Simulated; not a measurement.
# C₅H₁₄ClNO₂Ti: relaxing the structure

What shape does C₅H₁₄ClNO₂Ti take? The plan is to relax it.

Program: an electronic-structure code, Gaussian basis. Level of theory: RKS PBE0-D4/def2-TZVP. These are calculated values, not measurements.

Levels to be run: relaxation at PBE0-D4/def2-TZVP.

1 further run of the same task is left out (set aside as unsound or not needed).

### Step 1. Where the work starts

SMILES `CC[O][Ti]([Cl])([O]C)[N](C)C`, 24 atoms, charge 0, spin multiplicity 1.

Atoms are counted from 1 here; the program's logs count them from 0.

Bond lengths: C1–C2 1.534 Å, C1–H11 1.094 Å, C1–H12 1.097 Å, C1–H13 1.089 Å, C2–O3 1.384 Å, C2–H14 1.106 Å, C2–H15 1.105 Å, O3–Ti4 1.719 Å, Ti4–Cl5 2.164 Å, Ti4–O6 1.684 Å, Ti4–N8 1.855 Å, O6–C7 1.380 Å, C7–H16 1.102 Å, C7–H17 1.100 Å, C7–H18 1.102 Å, N8–C9 1.452 Å, N8–C10 1.451 Å, C9–H19 1.096 Å and more. Angles: C2–C1–H11 109.1°, C2–C1–H12 108.5°, C2–C1–H13 110.9°, H11–C1–H12 109.1°, H11–C1–H13 109.2°, H12–C1–H13 109.9°, C1–C2–O3 110.4°, C1–C2–H14 109.9°, C1–C2–H15 109.6°, O3–C2–H14 109.6°, O3–C2–H15 109.2°, H14–C2–H15 107.9°, C2–O3–Ti4 130.2°, O3–Ti4–Cl5 106.9°, O3–Ti4–O6 125.4°, O3–Ti4–N8 105.5°, Cl5–Ti4–O6 108.3°, Cl5–Ti4–N8 102.8° and more.

As a file:

```mol
C5H14ClNO2Ti
  3D, bonds by distance, orders not assigned

 24 23  0  0  0  0  0  0  0  0999 V2000
   -1.5720   -1.8246   -0.0423 C   0  0
   -0.5038   -2.3724   -0.9976 C   0  0
    0.3850   -1.3728   -1.3517 O   0  0
    0.4286    0.2858   -0.9007 Ti  0  0
    2.0302    1.2030   -2.0299 Cl  0  0
   -0.8902    1.3334   -0.9068 O   0  0
   -2.1160    1.9675   -0.8879 C   0  0
    1.0820    0.3103    0.8354 N   0  0
    2.3077   -0.4437    1.0320 C   0  0
    1.1655    1.6028    1.4895 C   0  0
   -2.1584   -1.0595   -0.5606 H   0  0
   -1.0687   -1.3685    0.8195 H   0  0
   -2.2366   -2.6188    0.2934 H   0  0
   -0.9838   -2.7816   -1.9055 H   0  0
    0.0483   -3.1930   -0.5053 H   0  0
   -2.6378    1.7634    0.0609 H   0  0
   -1.9829    3.0550   -0.9868 H   0  0
   -2.7479    1.6178   -1.7200 H   0  0
    2.2140   -1.4260    0.5555 H   0  0
    3.1796    0.0820    0.5998 H   0  0
    2.4989   -0.5898    2.1069 H   0  0
    0.2103    2.1287    1.3834 H   0  0
    1.3770    1.4755    2.5630 H   0  0
    1.9709    2.2254    1.0558 H   0  0
  1  2  8  0
  2  3  8  0
  3  4  8  0
  4  5  8  0
  4  6  8  0
  6  7  8  0
  4  8  8  0
  8  9  8  0
  8 10  8  0
  1 11  8  0
  1 12  8  0
  1 13  8  0
  2 14  8  0
  2 15  8  0
  7 16  8  0
  7 17  8  0
  7 18  8  0
  9 19  8  0
  9 20  8  0
  9 21  8  0
 10 22  8  0
 10 23  8  0
 10 24  8  0
M  END
```

The start is a GFN2-xTB geometry.

### Step 2. Geometry optimisation, PBE0-D4/def2-TZVP

Contents of in.yaml:

```yaml
crystal:
  periodic: [false, false, false]
  atoms:
    - {symbol: C, position_ang: [-1.572020, -1.824600, -0.042290]}
    - {symbol: C, position_ang: [-0.503760, -2.372410, -0.997580]}
    - {symbol: O, position_ang: [0.384960, -1.372800, -1.351670]}
    - {symbol: Ti, position_ang: [0.428610, 0.285840, -0.900720]}
    - {symbol: Cl, position_ang: [2.030160, 1.203000, -2.029850]}
    - {symbol: O, position_ang: [-0.890190, 1.333360, -0.906810]}
    - {symbol: C, position_ang: [-2.115950, 1.967520, -0.887850]}
    - {symbol: N, position_ang: [1.082040, 0.310330, 0.835410]}
    - {symbol: C, position_ang: [2.307710, -0.443700, 1.031970]}
    - {symbol: C, position_ang: [1.165500, 1.602780, 1.489500]}
    - {symbol: H, position_ang: [-2.158370, -1.059500, -0.560630]}
    - {symbol: H, position_ang: [-1.068740, -1.368540, 0.819470]}
    - {symbol: H, position_ang: [-2.236620, -2.618760, 0.293430]}
    - {symbol: H, position_ang: [-0.983840, -2.781650, -1.905540]}
    - {symbol: H, position_ang: [0.048320, -3.192990, -0.505280]}
    - {symbol: H, position_ang: [-2.637770, 1.763450, 0.060880]}
    - {symbol: H, position_ang: [-1.982900, 3.055040, -0.986750]}
    - {symbol: H, position_ang: [-2.747860, 1.617770, -1.720020]}
    - {symbol: H, position_ang: [2.214010, -1.426030, 0.555460]}
    - {symbol: H, position_ang: [3.179640, 0.082010, 0.599850]}
    - {symbol: H, position_ang: [2.498890, -0.589770, 2.106850]}
    - {symbol: H, position_ang: [0.210300, 2.128670, 1.383390]}
    - {symbol: H, position_ang: [1.376980, 1.475530, 2.562990]}
    - {symbol: H, position_ang: [1.970910, 2.225430, 1.055790]}
basis:
  gaussian: {orbitals: def2-TZVP}
hamiltonian: {xc: pbe0, dispersion: d4}
relax: {f_tol: 0.005, max_steps: 150}
```

On the command line:

```sh
dft run in.yaml --threads 4 --pin off --events-out ev --progress --plain --max-ram 66560MiB --backend cuda --devices 0, --max-vram 37GiB
```

Q: Predict the results of all the runs planned. Wanted: point group; shift from the start; total energy; dispersion term; dipole moment.

As calculated:

```
                  quantity           value
               point group              C1
                     steps              45
shift from the start (rms)         0.924 Å
              total energy  -46623.7457 eV
           dispersion term        -561 meV
             dipole moment          3.44 D
```

The relaxed geometry lies 0.92 Å (rms) from the start; the bond that changed most is Ti4–Cl5, from 2.164 to 2.251 Å. No vibrations were run, so it is not proven to be a minimum. The largest Mulliken charge, +1.32 e, sits on Ti4.

Time and hardware: of two timed runs behind this (inputs of 24 atoms), the shorter needed 6 s of wall time and the longer 3 min, on one NVIDIA H100 GPU, with 4 threads (processor not recorded). Of these: PBE0-D4/def2-TZVP relaxation, 3 min. Some GPUs were shared, and the program was a development build.
